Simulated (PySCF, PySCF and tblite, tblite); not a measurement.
# C₈H₄F₂S₂: telling isomers apart by computed NMR, part 4 of 4

PySCF and tblite. Atoms count from 0. The steps go on from the part before.

### 14 Shieldings, isomer A, conformer 1: OPBE/pcSseg-1 in benzene

The job: settings as JSON, then the geometry in Å.

```
{"job": {"xc": "OPBE", "basis": "pcSseg-1", "solvent": "benzene", "grid": 1, "scf": {"conv": 1e-07}, "kind": "nmr", "pop": false}, "charge": 0, "multiplicity": 1}
C     -2.919588    -0.780885     0.180191
C     -3.125651     0.559576     0.097514
S     -1.662917     1.448257    -0.036914
C     -0.713788    -0.006248     0.016254
C     -1.549110    -1.092825     0.133856
F     -1.092736    -2.354284     0.198769
C      0.713141     0.009208    -0.058873
S      1.661752    -1.445276     0.004875
C      3.124269    -0.558616    -0.143935
C      2.918658     0.781165    -0.238273
C      1.548502     1.094325    -0.189220
F      1.092523     2.355325    -0.265282
H     -3.691320    -1.522281     0.269314
H     -4.058845     1.085228     0.106560
H      4.057064    -1.084944    -0.152884
H      3.690446     1.521220    -0.338055
```

The log of the run:

```text
final grid: 74560 points
cycle   1  E = -1302.8442506319  dE =  2.165e+00  |g| = 6.543e-01  |ddm| = 4.806e+00
cycle   2  E = -1302.7207409798  dE =  1.235e-01  |g| = 1.012e+00  |ddm| = 1.688e+00
cycle   3  E = -1302.9221310408  dE = -2.014e-01  |g| = 1.634e-01  |ddm| = 1.159e+00
cycle   4  E = -1302.9268149643  dE = -4.684e-03  |g| = 1.004e-01  |ddm| = 2.990e-01
cycle   5  E = -1302.9295163682  dE = -2.701e-03  |g| = 2.105e-02  |ddm| = 1.295e-01
cycle   6  E = -1302.9296163922  dE = -1.000e-04  |g| = 6.613e-03  |ddm| = 2.740e-02
cycle   7  E = -1302.9296251404  dE = -8.748e-06  |g| = 3.399e-03  |ddm| = 1.076e-02
cycle   8  E = -1302.9296281137  dE = -2.973e-06  |g| = 4.323e-04  |ddm| = 3.943e-03
cycle   9  E = -1302.9296281406  dE = -2.692e-08  |g| = 2.692e-04  |ddm| = 7.941e-04
converged SCF energy = -1302.9296281406

GIAO shielding tensors (ppm)
atom      isotropic    diamagn.    paramagn.     s11        s22        s33       span
  0 C       72.249     253.512    -181.263      8.352     56.254    152.142    143.790
  1 C       68.316     263.646    -195.331    -19.317     66.226    158.038    177.355
  2 S      327.658    1057.200    -729.542    202.343    365.310    415.321    212.978
  3 C       73.658     262.301    -188.643     25.969     54.405    140.600    114.631
  4 C       32.979     243.748    -210.769     -2.735     40.995     60.677     63.412
  5 F      291.833     475.009    -183.176    186.918    274.602    413.979    227.060
  6 C       73.653     262.295    -188.642     25.975     54.399    140.586    114.612
  7 S      327.630    1057.204    -729.574    202.202    365.294    415.393    213.192
  8 C       68.304     263.644    -195.339    -19.333     66.201    158.045    177.377
  9 C       72.241     253.527    -181.286      8.344     56.257    152.123    143.778
 10 C       32.978     243.745    -210.768     -2.725     40.978     60.680     63.404
 11 F      291.876     475.000    -183.124    186.885    274.701    414.041    227.156
 12 H       24.579      29.372      -4.792     21.309     25.266     27.164      5.855
 13 H       24.612      30.822      -6.210     21.604     24.574     27.660      6.056
 14 H       24.613      30.825      -6.212     21.604     24.575     27.661      6.057
 15 H       24.579      29.365      -4.787     21.308     25.264     27.163      5.855
```

It took 18 s on 1 thread of Arm Neoverse V2, shared host.

Key values: HOMO -5.15 eV, LUMO -2.10 eV; dipole 0.00 D.

### 15 Shieldings, isomer A, conformer 2: OPBE/pcSseg-1 in benzene

The job: settings as JSON, then the geometry in Å.

```
{"job": {"xc": "OPBE", "basis": "pcSseg-1", "solvent": "benzene", "grid": 1, "scf": {"conv": 1e-07}, "kind": "nmr", "pop": false}, "charge": 0, "multiplicity": 1}
C     -2.948702    -0.445132    -0.173256
C     -3.124616     0.732662     0.477607
S     -1.635503     1.480961     0.891755
C     -0.720092     0.187765     0.175833
C     -1.582579    -0.749798    -0.339033
F     -1.180583    -1.890325    -0.910917
C      0.714409     0.201963     0.180202
S      1.602806     1.039901     1.417638
C      3.107081     0.583966     0.726153
C      2.955561    -0.168528    -0.393048
C      1.595976    -0.379976    -0.698528
F      1.216522    -1.055648    -1.788903
H     -3.738553    -1.083710    -0.522212
H     -4.045204     1.211640     0.743299
H      4.017594     0.902324     1.192059
H      3.758284    -0.559121    -0.990060
```

The log of the run:

```text
final grid: 74560 points
cycle   1  E = -1302.8387136357  dE =  2.169e+00  |g| = 6.664e-01  |ddm| = 4.794e+00
cycle   2  E = -1302.6910521088  dE =  1.477e-01  |g| = 1.068e+00  |ddm| = 1.905e+00
cycle   3  E = -1302.9175249432  dE = -2.265e-01  |g| = 1.897e-01  |ddm| = 1.373e+00
cycle   4  E = -1302.9250181127  dE = -7.493e-03  |g| = 1.032e-01  |ddm| = 3.430e-01
cycle   5  E = -1302.9277389995  dE = -2.721e-03  |g| = 2.499e-02  |ddm| = 1.290e-01
cycle   6  E = -1302.9278604310  dE = -1.214e-04  |g| = 1.177e-02  |ddm| = 3.725e-02
cycle   7  E = -1302.9278958142  dE = -3.538e-05  |g| = 3.814e-03  |ddm| = 1.697e-02
cycle   8  E = -1302.9278996791  dE = -3.865e-06  |g| = 9.742e-04  |ddm| = 5.640e-03
cycle   9  E = -1302.9278998785  dE = -1.994e-07  |g| = 2.743e-04  |ddm| = 1.297e-03
cycle  10  E = -1302.9278998969  dE = -1.844e-08  |g| = 5.314e-05  |ddm| = 3.385e-04
converged SCF energy = -1302.9278998969

GIAO shielding tensors (ppm)
atom      isotropic    diamagn.    paramagn.     s11        s22        s33       span
  0 C       70.020     254.343    -184.323      6.230     55.810    148.020    141.790
  1 C       66.980     263.009    -196.029    -16.669     59.420    158.189    174.858
  2 S      327.654    1057.026    -729.372    204.779    384.872    393.312    188.533
  3 C       74.251     261.688    -187.436     28.204     59.296    135.253    107.048
  4 C       33.468     241.630    -208.162     -5.853     40.955     65.302     71.154
  5 F      282.968     475.260    -192.291    172.611    267.451    408.844    236.233
  6 C       74.242     261.691    -187.449     28.190     59.278    135.257    107.067
  7 S      327.677    1057.027    -729.350    204.722    384.995    393.315    188.593
  8 C       66.973     262.997    -196.023    -16.648     59.397    158.171    174.819
  9 C       70.038     254.344    -184.306      6.269     55.808    148.037    141.768
 10 C       33.458     241.635    -208.177     -5.873     40.954     65.293     71.166
 11 F      282.980     475.262    -192.282    172.634    267.425    408.881    236.247
 12 H       24.614      29.595      -4.981     21.529     25.211     27.104      5.574
 13 H       24.602      30.511      -5.909     21.605     24.252     27.948      6.343
 14 H       24.602      30.511      -5.909     21.605     24.251     27.950      6.344
 15 H       24.615      29.595      -4.980     21.530     25.212     27.104      5.573
```

Run time: 19 s. Hardware: 1 thread of Arm Neoverse V2, shared host.

This run: HOMO -5.24 eV, LUMO -2.10 eV; dipole 1.50 D.

### 16 The ensemble, isomer A: properties at OPBE/pcSseg-1 in benzene

The job: settings as JSON, then the geometry in Å.

```
{"job": {"study": "conf", "smiles": "Fc1ccsc1-c1sccc1F", "search": {"seed": 2201, "n_embed": 200, "ff_keep": 30, "window": 2.5, "nmax": 7, "temps": [250, 298.15, 350], "t_ref": 298.15, "order": 0.001}, "level": {"nmr": {"xc": "OPBE", "basis": "pcSseg-1", "solvent": "benzene", "grid": 1, "scf": {"conv": 1e-07}}, "change": "OPBE/pcSseg-1; solvent benzene; grid level 1; conv 1e-07"}, "kind": "conf"}, "charge": 0, "multiplicity": 1}
C     -2.919588    -0.780885     0.180191
C     -3.125651     0.559576     0.097514
S     -1.662917     1.448257    -0.036914
C     -0.713788    -0.006248     0.016254
C     -1.549110    -1.092825     0.133856
F     -1.092736    -2.354284     0.198769
C      0.713141     0.009208    -0.058873
S      1.661752    -1.445276     0.004875
C      3.124269    -0.558616    -0.143935
C      2.918658     0.781165    -0.238273
C      1.548502     1.094325    -0.189220
F      1.092523     2.355325    -0.265282
H     -3.691320    -1.522281     0.269314
H     -4.058845     1.085228     0.106560
H      4.057064    -1.084944    -0.152884
H      3.690446     1.521220    -0.338055
```

The log of the run:

```text
conformer  sym    E(xTB)   E(DFT)   G(298.15 K)  weight  dipole/D
    1     C2h     0.000    0.000    0.000   0.8532    0.004
    2     C2      2.028    1.495    1.043   0.1467    1.502

mean shielding (ppm) by class
class atoms           250 K   298.15 K      350 K
  0 C  0,9           72.033      71.92     71.803
  1 C  1,8           68.182     68.114     68.044
  2 S  2,7          327.646    327.647    327.648
  3 C  3,6           73.712     73.742     73.774
  4 C  4,10          33.025     33.049     33.075
  5 F  5,11         291.003    290.551    290.081
  6 H  12,15         24.582     24.584     24.586
  7 H  13,14         24.612     24.611     24.611
```

Wall time 37 s (1 thread of Arm Neoverse V2, shared host). This counts the runs that the step sums up.

Against the first level, at 298 K (shieldings, ppm; largest changes first):

```
   atoms  PBE0/pcSseg-1  OPBE/pcSseg-1 in benzene  change
 F5, F11          309.3                     290.6   -18.7
  S2, S7            309                       328     +18
  C1, C8           57.1                      68.1   +11.0
  C3, C6           63.4                      73.7   +10.4
 C4, C10           24.1                      33.0    +8.9
  C0, C9           64.5                      71.9    +7.5
H12, H15          24.71                     24.58   -0.12
H13, H14          24.71                     24.61   -0.10
```

Weights: from PBE0/pcSseg-1 energies 1: 91 %, 2: 9 %; from OPBE/pcSseg-1 in benzene energies 1: 85 %, 2: 15 % (with a dispersion term where the level has one and the same thermal terms, so they don't follow from the SCF energies alone). Times: 89 s and 37 s.

### 17 The test of assignment

The job: settings as JSON, then the geometry in Å.

```
{"job": {"study": "set", "relation": "regioisomers", "members": [{"smiles": "[cH:1]1[cH:2][s:3][c:4](-[c:7]2[s:8][cH:9][cH:10][c:11]2[F:12])[c:5]1[F:6]"}, {"smiles": "[c:1]1([F:2])[cH:3][s:4][c:5](-[c:7]2[s:8][cH:9][c:10]([F:11])[cH:12]2)[cH:6]1"}, {"smiles": "[cH:1]1[cH:2][s:3][c:4](-[c:7]2[s:8][cH:9][c:10]([F:11])[cH:12]2)[c:5]1[F:6]"}], "charge": 0, "search": {"seed": 2201, "n_embed": 200, "ff_keep": 30, "window": 2.5, "nmax": 7, "temps": [250, 298.15, 350], "t_ref": 298.15, "order": 0.001}, "level": {"nmr": {"xc": "PBE0", "basis": "pcSseg-1"}}, "dp4": {"C": [2.0, 10], "H": [0.12, 10]}, "second_levels": [{"nmr": {"xc": "OPBE", "basis": "pcSseg-1", "solvent": "benzene", "grid": 1, "scf": {"conv": 1e-07}}, "wide": true, "change": "OPBE/pcSseg-1; solvent benzene; grid level 1; conv 1e-07"}], "kind": "set"}, "charge": 0, "multiplicity": 1}
C     -2.919588    -0.780885     0.180191
C     -3.125651     0.559576     0.097514
S     -1.662917     1.448257    -0.036914
C     -0.713788    -0.006248     0.016254
C     -1.549110    -1.092825     0.133856
F     -1.092736    -2.354284     0.198769
C      0.713141     0.009208    -0.058873
S      1.661752    -1.445276     0.004875
C      3.124269    -0.558616    -0.143935
C      2.918658     0.781165    -0.238273
C      1.548502     1.094325    -0.189220
F      1.092523     2.355325    -0.265282
H     -3.691320    -1.522281     0.269314
H     -4.058845     1.085228     0.106560
H      4.057064    -1.084944    -0.152884
H      3.690446     1.521220    -0.338055
```

The log of the run:

```text
isomer  G rel   conformers  SMILES
A     0.269      2   Fc1ccsc1-c1sccc1F
B     0.844      2   Fc1csc(-c2cc(F)cs2)c1
C     0.000      2   Fc1csc(-c2sccc2F)c1

signals of isomer A at the second level: probabilities [1.0, 0.0, 0.0]
```

The 3 candidates (regioisomers), with energies and dipoles from their ensembles above, at 298 K; shieldings at PBE0/pcSseg-1:

| isomer | SMILES | conformers | ΔE | ΔG | μ rms (D) |
| --- | --- | --- | --- | --- | --- |
| A | Fc1ccsc1-c1sccc1F | 2 | 0.00 | 0.27 | 0.48 |
| B | Fc1csc(-c2cc(F)cs2)c1 | 2 | 0.81 | 0.84 | 0.48 |
| C | Fc1csc(-c2sccc2F)c1 | 2 | 0.42 | 0.00 | 2.29 |

Energies in kcal/mol.

The signals of isomer A, computed at a second level (OPBE/pcSseg-1 in benzene), stand in for a spectrum. The test takes 8 C values, 4 H values (hydrogens on carbon alone). Each candidate's shieldings are matched to them as sorted lists by a straight-line fit, or by a shift alone where signals are few or close (slope 1; a small slope inflates the errors), and the errors are weighed by Student-t tails (C: width 2.0 ppm, H: width 0.12 ppm).

```
candidate  C slope  C mean error  C largest  H slope  H mean error  H largest   P(C)   P(H)  P(all)
        A     0.99           0.8        1.5     1.00          0.01       0.01  100.0  100.0   100.0
        B     1.20           7.8       15.6     1.00          0.33       0.33    0.0    0.0     0.0
        C     1.11           4.3       12.7     1.00          0.19       0.38    0.0    0.0     0.0
```

Errors in ppm, probabilities in per cent.

### 18 Summary of results

What follows sums up all 4 parts.

| quantity | value |
| --- | --- |
| conformers, isomer A | 2; the first in weight is no. 1 (C2h), 91 % at 298 K |
| root-mean-square dipole, isomer A | 0.48 D |
| averaged 13C shifts, isomer A (PBE0/pcSseg-1) | 162.8, 129.8, 123.5, 122.5 ppm |
| averaged 1H shifts, isomer A (PBE0/pcSseg-1) | 7.01, 7.01 ppm |
| averaged 19F shifts, isomer A (PBE0/pcSseg-1) | -138.3 ppm |
| conformers, isomer B | 2; the first in weight is no. 1 (C2h), 75 % at 298 K |
| root-mean-square dipole, isomer B | 0.48 D |
| averaged 13C shifts, isomer B (PBE0/pcSseg-1) | 167.2, 146.2, 116.6, 110.3 ppm |
| averaged 1H shifts, isomer B (PBE0/pcSseg-1) | 7.18, 6.50 ppm |
| averaged 19F shifts, isomer B (PBE0/pcSseg-1) | -134.8 ppm |
| conformers, isomer C | 2; the first in weight is no. 1 (Cs), 62 % at 298 K |
| root-mean-square dipole, isomer C | 2.29 D |
| averaged 13C shifts, isomer C (PBE0/pcSseg-1) | 167.4, 163.9, 142.0, 128.2, 127.8, 123.9, 117.0, 110.1 ppm |
| averaged 1H shifts, isomer C (PBE0/pcSseg-1) | 7.27, 6.95, 6.91, 6.52 ppm |
| averaged 19F shifts, isomer C (PBE0/pcSseg-1) | -136.1, -137.0 ppm |
| lowest in free energy | A, C, within 0.5 kcal/mol of one another |
| signals of A (OPBE/pcSseg-1 in benzene) | best fit A, 100 % |

**Reading.** Conformer 1 leads for isomer A with 91 % at 298 K, and its share goes from 95 % at 250 K to 86 % at 350 K. Among conformers of isomer A over 5 %, C0, C9 differ by 2.3 ppm, while the average moves by 0.2 ppm from 250 to 350 K. Conformer 1 leads for isomer B with 75 % at 298 K, and its share goes from 79 % at 250 K to 71 % at 350 K. Among conformers of isomer B over 5 %, C2, C8 differ by 1.0 ppm, while the average moves by 0.1 ppm from 250 to 350 K. Conformer 1 leads for isomer C with 62 % at 298 K, and its share goes from 65 % at 250 K to 60 % at 350 K. Among conformers of isomer C over 5 %, C11 differs by 3.6 ppm, while the average moves by 0.2 ppm from 250 to 350 K. Between PBE0/pcSseg-1 and OPBE/pcSseg-1 in benzene, F5 of isomer A changes most, by 18.7 ppm of raw shielding; the energies behind both averages, dispersion terms included where typed, rank the same conformer first. The test names the right isomer, A, with 100 %. The stand-in spectrum is computed, so it shares geometries and errors with the candidates; a measured one would test harder.
